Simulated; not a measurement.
# Te8Mo3W: the cost of one run

Program: an electronic-structure code. Level of theory: DFT PBE, scalar-relativistic, plane waves, PAW. These are calculated values, not measurements.

1 further run of the same task is left out (set aside as unsound or not needed).

### Step 1. The starting structure

The structure is hexagonal, space group P-6m2 (No. 187). The conventional cell has a = 3.556 Å, b = 3.556 Å, c = 35.061 Å, α = 90.00°, β = 90.00°, γ = 120.00°. Te (site symmetry 3m) has 3 W at 2.74 Å as nearest neighbours. Te (site symmetry 3m) has 3 Mo at 2.74 Å as nearest neighbours. Around Mo (site symmetry 3m) lie 6 Te at 2.74 Å. Around Mo (site symmetry -6m2) lie 6 Te at 2.74 Å. Around W (site symmetry -6m2) lie 6 Te at 2.74 Å.

As a file:

```
CELL_PARAMETERS angstrom
3.55615 0.00000 0.00000
-1.77808 3.07972 0.00000
0.00000 0.00000 35.06092
ATOMIC_POSITIONS crystal
Te 0.33333 0.66667 0.94824
Te 0.33333 0.66667 0.19867
Te 0.33333 0.66667 0.44844
Te 0.33333 0.66667 0.69822
Te 0.33333 0.66667 0.80133
Te 0.33333 0.66667 0.05176
Te 0.33333 0.66667 0.30178
Te 0.33333 0.66667 0.55156
Mo 0.00000 0.00000 0.74978
Mo 0.00000 0.00000 0.25022
Mo 0.00000 0.00000 0.50000
W 0.00000 0.00000 0.00000
```

The cell was relaxed beforehand at this level, from a generated guess; it needn't be the stable form of this composition. At a tolerance of 0.02 Å it has space group P-6m2 (No. 187); it has 32.00 Å³/atom, an uncorrected energy of -0.21 eV/atom over the elements.

### Step 2. Static run: bands, density of states and charges

Contents of input.yaml:

```yaml
crystal:
  lattice:
    - [3.5561542477, 0.0, 0.0]
    - [-1.7780771238, 3.0797199182, 0.0]
    - [0.0, 0.0, 35.0609229605]
  atoms:
    - { symbol: Te, position: [0.3333333333, 0.6666666667, 0.9482385456] }
    - { symbol: Te, position: [0.3333333333, 0.6666666667, 0.1986655072] }
    - { symbol: Te, position: [0.3333333333, 0.6666666667, 0.4484433507] }
    - { symbol: Te, position: [0.3333333333, 0.6666666667, 0.6982212579] }
    - { symbol: Te, position: [0.3333333333, 0.6666666667, 0.8013344928] }
    - { symbol: Te, position: [0.3333333333, 0.6666666667, 0.0517614544] }
    - { symbol: Te, position: [0.3333333333, 0.6666666667, 0.3017787421] }
    - { symbol: Te, position: [0.3333333333, 0.6666666667, 0.5515566493] }
    - { symbol: Mo, position: [0.0, 0.0, 0.7497780825] }
    - { symbol: Mo, position: [0.0, 0.0, 0.2502219175] }
    - { symbol: Mo, position: [0.0, 0.0, 0.5] }
    - { symbol: W, position: [0.0, 0.0, 0.0] }
basis:
  ecutwfc: 420
kpoints:
  mp_grid: { grid: [12, 12, 1] }
  band_path:
    path:
      - [[0.0, 0.0, 0.0], [0.5, 0.0, 0.0], [0.33333333, 0.33333333, 0.0], [0.0, 0.0, 0.0], [0.0, 0.0, 0.5], [0.5, 0.0, 0.5], [0.33333333, 0.33333333, 0.5], [0.0, 0.0, 0.5]]
      - [[0.5, 0.0, 0.5], [0.5, 0.0, 0.0]]
      - [[0.33333333, 0.33333333, 0.5], [0.33333333, 0.33333333, 0.0]]
    npoints: 10
hamiltonian:
  xc: pbe
scf:
  occupations: { method: gaussian, width: 0.02 }
  n_extra_bands: 30
output:
  forces: true
  stress: true
  eigenvalues: true
  populations: true
  dos: { projected: true, de: 0.02, nscf_kmesh: { grid: [18, 18, 2] } }
  bader: false
  write_density: true
  write_potential: true
  elf: true
  volumetric_format: npy
```

Started as:

```bash
$ dft run input.yaml --threads 4 --pin off --max-ram 8192MiB --backend cpu --events-out ev --progress --plain --runs-dir out
```

What time and memory should one allow on 4 threads of Intel Xeon at 2.50GHz (Skylake/Cascade Lake), shared host?

About 5.8 min, with a peak of 3 GiB.
